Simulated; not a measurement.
Write a Python script for the DFT code, driven from Python that makes energies of removing a hydrogen of FH5OSi2Sn, SMILES F[Si]1([SiH3])[O][SnH2]1. Use (for the species named): CAM-B3LYP, def2-SVP basis, multiplicity 1.

```xyz
10

F    -2.3931   -0.4730    0.6769
Si   -0.8454   -0.1643    0.2032
Si    0.7273   -1.6320    0.6923
O    -0.6752    0.3322   -1.4278
Sn   -0.1834    2.0804   -0.6697
H     0.8254   -1.7912    2.1635
H     2.0775   -1.1298    0.2155
H     0.4946   -2.9062    0.0621
H    -1.4489    3.2763   -0.9029
H     1.5043    2.3563   -1.0102
```

`fh5osi2sn.py`:
```python
'''X-H bond energies of FH5OSi2Sn without relaxation.'''

import dft as az
from ase import Atoms

params = {
    'basis_set': 'def2-SVP',
    'functional': 'cam_b3lyp',
}


def single_point(molecule, charge=0, unpaired=0):
    calc = (
        molecule.calculation()
        .basis(gaussian=params['basis_set'])
        .functional(params['functional'])
    )
    if charge:
        calc = calc.charge(charge)
    if unpaired:
        calc = calc.spin('collinear', total=unpaired)
    return calc.run().report['free_energy_ev']

def without(molecule, index):
    rest = az.Crystal.molecule()
    for i, site in enumerate(molecule.cartesian_sites):
        if i != index:
            rest = rest.atom(site.symbol, site.position_ang)
    return rest

atoms = Atoms(['F', 'Si', 'Si', 'O', 'Sn', 'H', 'H', 'H', 'H', 'H'], positions=[
    (-2.3931, -0.473, 0.6769),
    (-0.8454, -0.1643, 0.2032),
    (0.7273, -1.632, 0.6923),
    (-0.6752, 0.3322, -1.4278),
    (-0.1834, 2.0804, -0.6697),
    (0.8254, -1.7912, 2.1635),
    (2.0775, -1.1298, 0.2155),
    (0.4946, -2.9062, 0.0621),
    (-1.4489, 3.2763, -0.9029),
    (1.5043, 2.3563, -1.0102),
])
fh5osi2sn = az.Crystal.molecule_from_ase(atoms)

whole = single_point(fh5osi2sn, 0)
hydrogen = single_point(az.Crystal.molecule().atom('H', (0, 0, 0)), 0, 1)
print(f'E(molecule) = {whole:.5f} eV, E(H) = {hydrogen:.5f} eV')
for index in [7, 9]:
    radical = single_point(without(fh5osi2sn, index), 0, 1)
    print(f'H{index}: homolysis {(radical + hydrogen - whole):.3f} eV')
    anion = single_point(without(fh5osi2sn, index), -1)
    print(f'H{index}: loss of a proton {(anion - whole):.3f} eV')
```

```console
$ python fh5osi2sn.py
E(molecule) = -26422.11970 eV, E(H) = -13.54842 eV
H7: homolysis 3.799 eV
H7: loss of a proton 15.590 eV
H9: homolysis 2.861 eV
H9: loss of a proton 14.559 eV
```

Reading the output:
- Total energies depend on the basis set; only differences at equal settings carry meaning.
- The geometry is a force-field or estimated start, not a minimum of this method, and the basis set is short of its limit. All parts are taken at fixed geometry, without zero-point energy.
- def2 sets replace the cores of elements past krypton by effective core potentials.
- The spin-orbit lowering of heavy atoms is left out.
- Anions want diffuse functions, which this basis lacks.
- Wall time of the script: 49 s on 1 thread of Arm Neoverse V1 (shared host), peak memory 0.52 GiB.
